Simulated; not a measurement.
C₂H₅BF₂, SMILES CC(F)BF, vertical energies of changing the electron count

Program: an electronic-structure code, Python API.

The cells in order, each with its output:

In [1]:
```python
import dft
```

In [2]:
```python
def single_point(molecule, charge=0, unpaired=0):
    calc = (
        molecule.calculation()
        .basis(gaussian='def2-SVPD')
        .functional('b3lyp', dispersion='d3bj')
    )
    if charge:
        calc = calc.charge(charge)
    if unpaired:
        calc = calc.spin('collinear', total=unpaired)
    report = calc.run().report
    if report['published_state_doubts']:
        print('  doubts:', report['published_state_doubts'])
    return report['free_energy_ev']
```

In [3]:
```python
mol = (
    dft.Crystal.molecule()
    .atom('C', [-0.6046, -0.1996, 1.0062])
    .atom('C', [0.2378, 0.5427, -0.0241])
    .atom('F', [1.402, 0.9047, 0.5633])
    .atom('B', [0.6218, -0.3941, -1.2681])
    .atom('F', [0.1517, -0.0177, -2.6138])
    .atom('H', [-0.855, 0.5469, 1.843])
    .atom('H', [-0.1307, -1.0661, 1.3924])
    .atom('H', [-1.5858, -0.4169, 0.525])
    .atom('H', [-0.2623, 1.4807, -0.3452])
    .atom('H', [1.1081, -1.4318, -1.076])
)
```

In [4]:
```python
# delta-SCF style differences, no relaxation
parent = single_point(mol, 0, 0)
cation = single_point(mol, 1, 1)
print(f'E(N)   = {parent:.5f} eV')
print(f'E(N-1) = {cation:.5f} eV  (1 unpaired)')
print(f'vertical ionisation energy {cation - parent:.3f} eV')
anion = single_point(mol, -1, 1)
print(f'E(N+1) = {anion:.5f} eV  (1 unpaired)')
print(f'vertical electron affinity {parent - anion:.3f} eV' + ('' if anion < parent else ' (unbound in this basis)'))
print(f'fundamental gap IP - EA = {cation + anion - 2 * parent:.3f} eV')
```
```text
E(N)   = -8260.94218 eV
E(N-1) = -8249.77465 eV  (1 unpaired)
vertical ionisation energy 11.168 eV
E(N+1) = -8260.70562 eV  (1 unpaired)
vertical electron affinity -0.237 eV (unbound in this basis)
fundamental gap IP - EA = 11.404 eV
```

At this unrelaxed geometry removing an electron costs 11.17 eV and an added one is unbound in this basis (by 0.24 eV).

Caveats:
- These settings explore the input space; basis and method may be short of convergence.
- The geometry is a force-field or estimated start, not a minimum of this method, and the basis set is short of its limit. All parts are taken at fixed geometry, without zero-point energy. At an unrelaxed start these energies can be a whole eV from those at the minimum, and a small affinity can change sign.
- b3lyp holds the VWN-RPA fit, as in Gaussian; the form of ORCA and Turbomole is b3lyp5.
- A negative electron affinity means that the anion is unbound here; its size hangs on the basis and tends to about zero as the basis grows, and so does its part in any gap built on it.
- It ran for 25 s on 1 thread of Arm Neoverse V2, on a shared host, peak memory 0.41 GiB.

(Lines on the test bed's own set-up are left out of the output.)
